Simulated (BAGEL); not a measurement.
# C3H11AlO (SMILES C[Al-](C)(C)[OH2+]): HF/6-31G(d) (density fitting with cc-pvqz-jkfit, spherical functions)

Aim: the vertical singlet–triplet gap of C3H11AlO at HF/6-31G* (density fitting with cc-pvqz-jkfit, spherical functions), from 2 runs. 

The calculation is run with BAGEL 1.2.2.

3 further runs of the same task are left out: 1 that didn't finish, 2 set aside as unsound or not needed.

### Step 1. The molecule

The species is C3H11AlO (16 atoms), meant as a singlet with charge 0. As SMILES, `C[Al-](C)(C)[OH2+]`. Geometry: relaxed at PBE0-D4/def2-TZVP. This is one conformer, not always the lowest.

Bond lengths: C1–Al2 1.979 Å, Al2–C3 1.979 Å, Al2–C4 1.966 Å, Al2–O5 2.056 Å, C1–H6 1.097 Å, C1–H7 1.096 Å, C1–H8 1.097 Å, C3–H9 1.097 Å, C3–H10 1.097 Å, C3–H11 1.096 Å, C4–H12 1.095 Å, C4–H13 1.096 Å, C4–H14 1.095 Å, O5–H15 0.964 Å, O5–H16 0.964 Å. Some angles: C1–Al2–C3 117.8°, C1–Al2–C4 117.9°, C1–Al2–O5 96.3°, C3–Al2–C4 118.0°, C3–Al2–O5 96.3°, C4–Al2–O5 102.6°, Al2–C1–H6 113.5°, Al2–C1–H7 110.5°, Al2–C1–H8 113.0°, Al2–C3–H9 113.0°.

### Step 2. A single-point energy at HF/6-31G(d) (density fitting with cc-pvqz-jkfit, spherical functions)

calc.json reads:

```json
{ "bagel" : [

{
  "title" : "molecule",
  "basis" : "6-31gs.json",
  "df_basis" : "cc-pvqz-jkfit",
  "angstrom" : true,
  "geometry" : [
    { "atom" : "C", "xyz" : [   -0.637980,    0.723110,   -1.712710 ] },
    { "atom" : "Al", "xyz" : [    0.085580,   -0.140530,   -0.085580 ] },
    { "atom" : "C", "xyz" : [    1.698930,    0.654370,    0.740480 ] },
    { "atom" : "C", "xyz" : [   -0.210750,   -2.071140,    0.142530 ] },
    { "atom" : "O", "xyz" : [   -1.268240,    0.678630,    1.227590 ] },
    { "atom" : "H", "xyz" : [   -0.585750,    1.818080,   -1.686750 ] },
    { "atom" : "H", "xyz" : [   -0.069050,    0.414640,   -2.597260 ] },
    { "atom" : "H", "xyz" : [   -1.679210,    0.445600,   -1.917720 ] },
    { "atom" : "H", "xyz" : [    1.843550,    0.343900,    1.782560 ] },
    { "atom" : "H", "xyz" : [    1.707300,    1.750610,    0.717030 ] },
    { "atom" : "H", "xyz" : [    2.601530,    0.334090,    0.207600 ] },
    { "atom" : "H", "xyz" : [   -0.016600,   -2.405220,    1.167190 ] },
    { "atom" : "H", "xyz" : [    0.454110,   -2.651670,   -0.507280 ] },
    { "atom" : "H", "xyz" : [   -1.233710,   -2.369370,   -0.110180 ] },
    { "atom" : "H", "xyz" : [   -0.808840,    1.221910,    1.877580 ] },
    { "atom" : "H", "xyz" : [   -1.880870,    1.252980,    0.754900 ] }
  ]
},
{ "title" : "hf" },
{ "title" : "print", "file" : "orbitals.molden", "orbitals" : true }

]}
```

The basis set 6-31G* is read from a file made from the Basis Set Exchange's data (not shown).

Started as:

```bash
$ BAGEL_NUM_THREADS=1 BAGEL calc.json > calc.out
```

Output:

```text
* using 1 threads per process

  ===============================================================
  ===============================================================

  *** Geometry ***

  { "atom" : "C", "xyz" : [     -1.205607,      1.366480,     -3.236553 ] },
  { "atom" : "Al", "xyz" : [      0.161723,     -0.265563,     -0.161723 ] },
  { "atom" : "C", "xyz" : [      3.210512,      1.236580,      1.399304 ] },
  { "atom" : "C", "xyz" : [     -0.398260,     -3.913887,      0.269343 ] },
  { "atom" : "O", "xyz" : [     -2.396626,      1.282425,      2.319809 ] },
  { "atom" : "H", "xyz" : [     -1.106907,      3.435673,     -3.187496 ] },
  { "atom" : "H", "xyz" : [     -0.130486,      0.783556,     -4.908110 ] },
  { "atom" : "H", "xyz" : [     -3.173247,      0.842062,     -3.623966 ] },
  { "atom" : "H", "xyz" : [      3.483805,      0.649877,      3.368550 ] },
  { "atom" : "H", "xyz" : [      3.226329,      3.308173,      1.354990 ] },
  { "atom" : "H", "xyz" : [      4.916179,      0.631339,      0.392307 ] },
  { "atom" : "H", "xyz" : [     -0.031369,     -4.545207,      2.205669 ] },
  { "atom" : "H", "xyz" : [      0.858144,     -5.010930,     -0.958620 ] },
  { "atom" : "H", "xyz" : [     -2.331374,     -4.477460,     -0.208210 ] },
  { "atom" : "H", "xyz" : [     -1.528486,      2.309075,      3.548112 ] },
  { "atom" : "H", "xyz" : [     -3.554329,      2.367789,      1.426554 ] },

  Number of auxiliary basis functions:     1133

  Since a DF basis is specified, we compute 2- and 3-index integrals:
    o Being stored without compression. Storage requirement is 0.084 GB

  Number of basis functions:       96
  Number of electrons      :       50

    * METHOD: MOLECULE                             2.12

  *** RHF ***

  === Nuclear Repulsion ===
   235.9991772025

      * DIIS with orbital gradients will be used.

  === RHF iteration (6-31gs.json) ===
      0       -436.51960909          0.01907578           0.25
      1       -436.73492844          0.00865488           0.23
      2       -436.78660588          0.00157724           0.24
      3       -436.78855380          0.00047220           0.24
      4       -436.78873377          0.00006493           0.24
      5       -436.78873944          0.00001151           0.24
      6       -436.78873969          0.00000330           0.23
      7       -436.78873970          0.00000067           0.24
      8       -436.78873970          0.00000015           0.24
      9       -436.78873970          0.00000006           0.34
     10       -436.78873970          0.00000002           0.31
     11       -436.78873970          0.00000001           0.34
    * SCF iteration converged.

    * Permanent dipole moment:
           (    0.848520,    -1.182067,    -0.841515) a.u.

    * METHOD: HF                                   3.73

    * METHOD: PRINT                                0.02

  ===============================================================
```

Wall time 6.3 s (1 thread of Intel Xeon 6975P-C (Granite Rapids), shared host); peak memory 0.29 GiB.

### Step 3. The triplet, same level

Changes to calc.json since step 2:

```diff
@@ -26,3 +26,3 @@
 },
-{ "title" : "hf" },
+{ "title" : "uhf", "nopen" : 2 },
 { "title" : "print", "file" : "orbitals.molden", "orbitals" : true }
```

The basis set 6-31G* is read from a file made from the Basis Set Exchange's data (not shown).

Started as:

```bash
$ BAGEL_NUM_THREADS=1 BAGEL calc.json > calc.out
```

Output:

```text
* using 1 threads per process

  ===============================================================
  ===============================================================

  *** Geometry ***

  { "atom" : "C", "xyz" : [     -1.205607,      1.366480,     -3.236553 ] },
  { "atom" : "Al", "xyz" : [      0.161723,     -0.265563,     -0.161723 ] },
  { "atom" : "C", "xyz" : [      3.210512,      1.236580,      1.399304 ] },
  { "atom" : "C", "xyz" : [     -0.398260,     -3.913887,      0.269343 ] },
  { "atom" : "O", "xyz" : [     -2.396626,      1.282425,      2.319809 ] },
  { "atom" : "H", "xyz" : [     -1.106907,      3.435673,     -3.187496 ] },
  { "atom" : "H", "xyz" : [     -0.130486,      0.783556,     -4.908110 ] },
  { "atom" : "H", "xyz" : [     -3.173247,      0.842062,     -3.623966 ] },
  { "atom" : "H", "xyz" : [      3.483805,      0.649877,      3.368550 ] },
  { "atom" : "H", "xyz" : [      3.226329,      3.308173,      1.354990 ] },
  { "atom" : "H", "xyz" : [      4.916179,      0.631339,      0.392307 ] },
  { "atom" : "H", "xyz" : [     -0.031369,     -4.545207,      2.205669 ] },
  { "atom" : "H", "xyz" : [      0.858144,     -5.010930,     -0.958620 ] },
  { "atom" : "H", "xyz" : [     -2.331374,     -4.477460,     -0.208210 ] },
  { "atom" : "H", "xyz" : [     -1.528486,      2.309075,      3.548112 ] },
  { "atom" : "H", "xyz" : [     -3.554329,      2.367789,      1.426554 ] },

  Number of auxiliary basis functions:     1133

  Since a DF basis is specified, we compute 2- and 3-index integrals:
    o Being stored without compression. Storage requirement is 0.084 GB

  Number of basis functions:       96
  Number of electrons      :       50

    * METHOD: MOLECULE                             1.34

  *** Open-shell HF ***

  === Nuclear Repulsion ===
   235.9991772025

      * DIIS with orbital gradients will be used.

  === UHF iteration (6-31gs.json) ===
      0       -436.24292706          0.03536409           0.47
      1       -436.44147554          0.01909535           0.45
      2       -436.49130786          0.01186218           0.44
      3       -436.51748295          0.00157542           0.45
      4       -436.52103412          0.00097424           0.47
      5       -436.52299004          0.00059284           0.44
      6       -436.52475575          0.00029753           0.44
      7       -436.52519175          0.00019523           0.45
      8       -436.52554422          0.00014681           0.47
      9       -436.52572023          0.00007082           0.45
     10       -436.52576263          0.00004181           0.50
     11       -436.52577258          0.00002239           0.44
     12       -436.52577633          0.00001533           0.44
     13       -436.52577784          0.00001170           0.44
     14       -436.52577997          0.00000889           0.44
     15       -436.52578110          0.00000519           0.45
     16       -436.52578156          0.00000361           0.45
     17       -436.52578171          0.00000261           0.45
     18       -436.52578180          0.00000131           0.45
     19       -436.52578180          0.00000080           0.45
     20       -436.52578181          0.00000063           0.46
     21       -436.52578181          0.00000051           0.45
     22       -436.52578181          0.00000034           0.44
     23       -436.52578182          0.00000026           0.45
     24       -436.52578182          0.00000020           0.45
     25       -436.52578182          0.00000013           0.45
     26       -436.52578182          0.00000009           0.45
     27       -436.52578182          0.00000005           0.45
     28       -436.52578182          0.00000003           0.44
     29       -436.52578182          0.00000002           0.44
     30       -436.52578182          0.00000001           0.44
     31       -436.52578182          0.00000001           0.44
     32       -436.52578182          0.00000001           0.46
    * SCF iteration converged.

    * S^2 (UHF) is 2.0124

    * Permanent dipole moment:
           (   -0.356743,     1.617044,     0.384432) a.u.

    * METHOD: UHF                                 15.32

    * METHOD: PRINT                                0.01

  ===============================================================
```

Wall time 17 s (1 thread of Intel Xeon 6975P-C (Granite Rapids), shared host); peak memory 0.3 GiB.

### Step 4. Summary of results

Level: HF/6-31G* (density fitting with cc-pvqz-jkfit, spherical functions).

| quantity | value |
| --- | --- |
| singlet: total energy | -436.78874 Eh |
| singlet: dipole moment | 4.27 D |
| singlet: HOMO energy | -9.84 eV |
| singlet: LUMO energy | 3.66 eV |
| singlet: HOMO–LUMO gap | 13.51 eV |
| triplet: total energy | -436.52578 Eh |
| triplet: dipole moment | 4.32 D |
| triplet: ⟨S²⟩ | 2.012 |
| vertical energy of the triplet above the singlet | 7.155 eV |

**Reading.** At this shape the triplet lies 7.16 eV (690 kJ/mol) above the singlet.
